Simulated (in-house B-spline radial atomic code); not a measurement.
# Fl: excited configurations, part 2 of 2

How much energy does it take to promote electrons of Fl to other shells? Each configuration is solved by itself and compared with the reference.

Calculated with an in-house B-spline radial atomic code; Dirac-Coulomb Hartree-Fock. How much energy does it take to promote electrons of Fl to other shells? Each configuration is solved by itself and compared with the reference. The steps go on from the part before.

### Step 5. Run with [Rn] 5f14 6d10 7s2 7p1 10f1

Settings, as recorded:

```ini
Z = 114
electrons = 114.0
configuration = [Rn] 5f14 6d10 7s2 7p1 10f1
hamiltonian = dirac
method = hf
spin_polarised = False
nucleus = fermi
rms_radius = 6.103572572549927
mass_number = 290
atomic_mass = 290.191875
speed_of_light = 137.035999084
```

From the record:

```text
status: converged
warnings: ["10f5/2 reaches the box edge", "10f7/2 reaches the box edge"]
scf [iteration, energy, orbital gradient]:
  - [1, -49706.2070425, 4.36]
  - [2, -49714.7472486, 0.381]
  - [3, -49715.601969, 0.133]
  - [4, -49715.6415483, 0.0559]
  - [5, -49715.64699, 0.00982]
  - [6, -49715.6474165, 0.00113]
  - [7, -49715.6474264, 0.000152]
  - [8, -49715.6474267, 3.32e-05]
  - [9, -49715.6474268, 7.94e-06]
  - [10, -49715.6474268, 5.62e-07]
energy [hartree]: {"total": -49715.6474268, "kinetic": 72380.0696379, "nuclear": -138976.935906, "coulomb": 17580.0072508, "exact_exchange": -698.788409923}
breit [hartree]: {"gaunt": 95.2671, "retardation": -9.569152, "frequency_dependence": -2.756961}
qed [hartree]: {"uehling": -35.48382, "wichmann_kroll": 2.262114}
recoil [hartree]: 0.04401803
orbitals [hartree, bohr; first row names the columns]:
  - ["name", "occ", "eps", "<r>"]
  - ["1s1/2", 2.0, -7424.5862, 0.0094847]
  - ["2s1/2", 2.0, -1530.9681, 0.038857]
  - ["2p1/2", 2.0, -1491.9171, 0.029977]
  - ["2p3/2", 4.0, -1050.2049, 0.043711]
  - ["3s1/2", 2.0, -416.29705, 0.10333]
  - ["3p1/2", 2.0, -397.12697, 0.095355]
  - ["3p3/2", 4.0, -289.29648, 0.11975]
  - ["3d3/2", 4.0, -259.34328, 0.10209]
  - ["3d5/2", 6.0, -241.45223, 0.10865]
  - ["4s1/2", 2.0, -122.33377, 0.22194]
  - ["4p1/2", 2.0, -112.84466, 0.21728]
  - ["4p3/2", 4.0, -81.677488, 0.26078]
  - ["4d3/2", 4.0, -66.903524, 0.25213]
  - ["4d5/2", 6.0, -61.94746, 0.26366]
  - ["5s1/2", 2.0, -33.384316, 0.44042]
  - ["5p1/2", 2.0, -29.031247, 0.44701]
  - ["5p3/2", 4.0, -20.073866, 0.53046]
  - ["4f5/2", 6.0, -42.610296, 0.24285]
  - ["4f7/2", 8.0, -41.161468, 0.24819]
  - ["5d3/2", 4.0, -13.648785, 0.55928]
  - ["5d5/2", 6.0, -12.367225, 0.58397]
  - ["6s1/2", 2.0, -6.9749582, 0.8954]
  - ["6p1/2", 2.0, -5.3004598, 0.95129]
  - ["6p3/2", 4.0, -3.2689156, 1.1754]
  - ["5f5/2", 6.0, -4.5997515, 0.66673]
  - ["5f7/2", 8.0, -4.3189715, 0.68202]
  - ["6d3/2", 4.0, -1.2104735, 1.4681]
  - ["6d5/2", 6.0, -1.0485641, 1.5733]
  - ["7s1/2", 2.0, -0.95739554, 2.1568]
  - ["7p1/2", 0.33333, -0.59796276, 2.6011]
  - ["7p3/2", 0.66667, -0.40403001, 3.4573]
  - ["10f5/2", 0.42857, -0.0078264701, 89.797]
  - ["10f7/2", 0.57143, -0.007828982, 89.762]
sum_r [bohr^k]: {"-1": 1220.172, "1": 150.2867, "2": 9153.047}
energy_minus_base [hartree]: 0.221767214
```

Wall time 8.4 s (1 thread, shared host).

### Step 6. [Rn] 5f14 6d9 7s2 7p2 9p1

The settings differ from step 5 so:

```diff
@@ -2,3 +2,3 @@
 electrons = 114.0
-configuration = [Rn] 5f14 6d10 7s2 7p1 10f1
+configuration = [Rn] 5f14 6d9 7s2 7p2 9p1
 hamiltonian = dirac
```

From the record:

```text
status: converged
scf [iteration, energy, orbital gradient]:
  - [1, -49705.6560357, 4.36]
  - [2, -49714.3675969, 0.381]
  - [3, -49715.0867373, 0.134]
  - [4, -49715.1301898, 0.0558]
  - [5, -49715.1367927, 0.00997]
  - [6, -49715.137312, 0.00115]
  - [7, -49715.1373322, 0.0002]
  - [8, -49715.1373345, 6.36e-05]
  - [9, -49715.137335, 2.13e-05]
  - [10, -49715.1373351, 2.02e-06]
  - [11, -49715.1373351, 7.08e-08]
energy [hartree]: {"total": -49715.1373351, "kinetic": 72380.3629295, "nuclear": -138962.796292, "coulomb": 17565.4216559, "exact_exchange": -698.125628198}
breit [hartree]: {"gaunt": 95.26916, "retardation": -9.569361, "frequency_dependence": -2.757153}
qed [hartree]: {"uehling": -35.48445, "wichmann_kroll": 2.262157}
recoil [hartree]: 0.04401755
orbitals [hartree, bohr; first row names the columns]:
  - ["name", "occ", "eps", "<r>"]
  - ["1s1/2", 2.0, -7424.7162, 0.0094847]
  - ["2s1/2", 2.0, -1531.1041, 0.038857]
  - ["2p1/2", 2.0, -1492.0522, 0.029977]
  - ["2p3/2", 4.0, -1050.3412, 0.043711]
  - ["3s1/2", 2.0, -416.43238, 0.10333]
  - ["3p1/2", 2.0, -397.26248, 0.095355]
  - ["3p3/2", 4.0, -289.43145, 0.11975]
  - ["3d3/2", 4.0, -259.47808, 0.10209]
  - ["3d5/2", 6.0, -241.58708, 0.10865]
  - ["4s1/2", 2.0, -122.4678, 0.22194]
  - ["4p1/2", 2.0, -112.97841, 0.21728]
  - ["4p3/2", 4.0, -81.811291, 0.26078]
  - ["4d3/2", 4.0, -67.036094, 0.25213]
  - ["4d5/2", 6.0, -62.080253, 0.26366]
  - ["5s1/2", 2.0, -33.516814, 0.4404]
  - ["5p1/2", 2.0, -29.162717, 0.447]
  - ["5p3/2", 4.0, -20.205891, 0.53046]
  - ["4f5/2", 6.0, -42.743494, 0.24285]
  - ["4f7/2", 8.0, -41.294712, 0.24819]
  - ["5d3/2", 4.0, -13.778886, 0.55965]
  - ["5d5/2", 6.0, -12.497685, 0.58438]
  - ["6s1/2", 2.0, -7.1015207, 0.8935]
  - ["6p1/2", 2.0, -5.4163275, 0.94795]
  - ["6p3/2", 4.0, -3.3671823, 1.168]
  - ["5f5/2", 6.0, -4.729355, 0.66604]
  - ["5f7/2", 8.0, -4.4488196, 0.6813]
  - ["6d3/2", 3.6, -1.3044716, 1.4456]
  - ["6d5/2", 5.4, -1.136011, 1.5407]
  - ["7s1/2", 2.0, -1.0146587, 2.1137]
  - ["7p1/2", 0.66667, -0.62714332, 2.4887]
  - ["7p3/2", 1.3333, -0.39711159, 3.2749]
  - ["9p1/2", 0.33333, -0.039326826, 18.45]
  - ["9p3/2", 0.66667, -0.035177124, 20.844]
sum_r [bohr^k]: {"-1": 1220.048, "1": 81.48886, "2": 530.0411}
energy_minus_base [hartree]: 0.731858892
```

Wall time 6.9 s (1 thread, shared host).

### Step 7. [Rn] 5f14 6d10 6g1 7s2 7p1

The settings differ from step 6 so:

```diff
@@ -2,3 +2,3 @@
 electrons = 114.0
-configuration = [Rn] 5f14 6d9 7s2 7p2 9p1
+configuration = [Rn] 5f14 6d10 6g1 7s2 7p1
 hamiltonian = dirac
```

From the record:

```text
status: converged
scf [iteration, energy, orbital gradient]:
  - [1, -49706.2130623, 4.36]
  - [2, -49714.7540746, 0.381]
  - [3, -49715.6080089, 0.133]
  - [4, -49715.6476104, 0.0559]
  - [5, -49715.6530513, 0.00982]
  - [6, -49715.6534779, 0.00113]
  - [7, -49715.6534878, 0.000154]
  - [8, -49715.6534881, 3.34e-05]
  - [9, -49715.6534881, 7.97e-06]
  - [10, -49715.6534881, 5.57e-07]
energy [hartree]: {"total": -49715.6534881, "kinetic": 72380.0757117, "nuclear": -138978.311346, "coulomb": 17581.3705549, "exact_exchange": -698.788409083}
breit [hartree]: {"gaunt": 95.2671, "retardation": -9.569152, "frequency_dependence": -2.756961}
qed [hartree]: {"uehling": -35.48382, "wichmann_kroll": 2.262114}
recoil [hartree]: 0.04401804
orbitals [hartree, bohr; first row names the columns]:
  - ["name", "occ", "eps", "<r>"]
  - ["1s1/2", 2.0, -7424.5742, 0.0094847]
  - ["2s1/2", 2.0, -1530.956, 0.038857]
  - ["2p1/2", 2.0, -1491.905, 0.029977]
  - ["2p3/2", 4.0, -1050.1929, 0.043711]
  - ["3s1/2", 2.0, -416.28499, 0.10333]
  - ["3p1/2", 2.0, -397.11491, 0.095355]
  - ["3p3/2", 4.0, -289.28441, 0.11975]
  - ["3d3/2", 4.0, -259.33122, 0.10209]
  - ["3d5/2", 6.0, -241.44017, 0.10865]
  - ["4s1/2", 2.0, -122.3217, 0.22194]
  - ["4p1/2", 2.0, -112.8326, 0.21728]
  - ["4p3/2", 4.0, -81.665423, 0.26078]
  - ["4d3/2", 4.0, -66.89146, 0.25213]
  - ["4d5/2", 6.0, -61.935395, 0.26366]
  - ["5s1/2", 2.0, -33.372251, 0.44042]
  - ["5p1/2", 2.0, -29.019182, 0.44701]
  - ["5p3/2", 4.0, -20.061801, 0.53046]
  - ["4f5/2", 6.0, -42.598231, 0.24285]
  - ["4f7/2", 8.0, -41.149403, 0.24819]
  - ["5d3/2", 4.0, -13.63672, 0.55928]
  - ["5d5/2", 6.0, -12.35516, 0.58397]
  - ["6s1/2", 2.0, -6.9628939, 0.8954]
  - ["6p1/2", 2.0, -5.2883954, 0.95129]
  - ["6p3/2", 4.0, -3.2568515, 1.1754]
  - ["5f5/2", 6.0, -4.5876869, 0.66673]
  - ["5f7/2", 8.0, -4.3069069, 0.68202]
  - ["6d3/2", 4.0, -1.1984095, 1.4681]
  - ["6d5/2", 6.0, -1.0365003, 1.5733]
  - ["6g7/2", 0.44444, -0.013889251, 43.998]
  - ["6g9/2", 0.55556, -0.013889316, 43.997]
  - ["7s1/2", 2.0, -0.94533342, 2.1568]
  - ["7p1/2", 0.33333, -0.58590664, 2.601]
  - ["7p3/2", 0.66667, -0.39196227, 3.457]
sum_r [bohr^k]: {"-1": 1220.184, "1": 104.507, "2": 2252.54}
energy_minus_base [hartree]: 0.215705828
```

Wall time 9.9 s (1 thread, shared host).

### Step 8. Energies above the reference

What follows sums up all 2 parts.

| net move | configuration | energy above the reference (eV) | largest <r> (bohr) |
| --- | --- | --- | --- |
| 7p → 6g | [Rn] 5f14 6d10 6g1 7s2 7p1 | 5.870 | 44.0 |
| 7p → 10f | [Rn] 5f14 6d10 7s2 7p1 10f1 | 6.035 | 89.8 |
| 6d → 9p | [Rn] 5f14 6d9 7s2 7p2 9p1 | 19.915 | 20.8 |
| 6p → 8s | [Xe] 4f14 5d10 5f14 6s2 6p5 6d10 7s2 7p2 8s1 | 93.186 | 6.66 |
| 6p → 9f | [Xe] 4f14 5d10 5f14 6s2 6p5 6d10 7s2 7p2 9f1 | 96.121 | 67.3 |
| 5f → 7f | [Rn] 5f13 6d10 7s2 7p2 7f1 | 104.93 | 31.4 |

Quantum defects of the promoted electron, δ = n − ζ/√(−2ε) with ζ = 1 and ε its orbital energy in hartree:

| promotion | δ |
| --- | --- |
| 6d → 9p | 5.302 |
| 6p → 8s | 5.952 |
| 6p → 9f | 2.010 |

What this shows: At the bottom stands 7p → 6g (5.870 eV), at the top 5f → 7f (104.93 eV). Of those tabulated, the defect is largest for 8s (5.95) and least for 9f (2.01): low angular momentum penetrates the core, high angular momentum stays outside it. Two partly filled shells share a symmetry and can mix in the average, which may lower the energy, for: 6d → 9p; 6p → 8s; 6p → 9f; 5f → 7f. These are averages over configurations, without correlation, not spectroscopic levels.
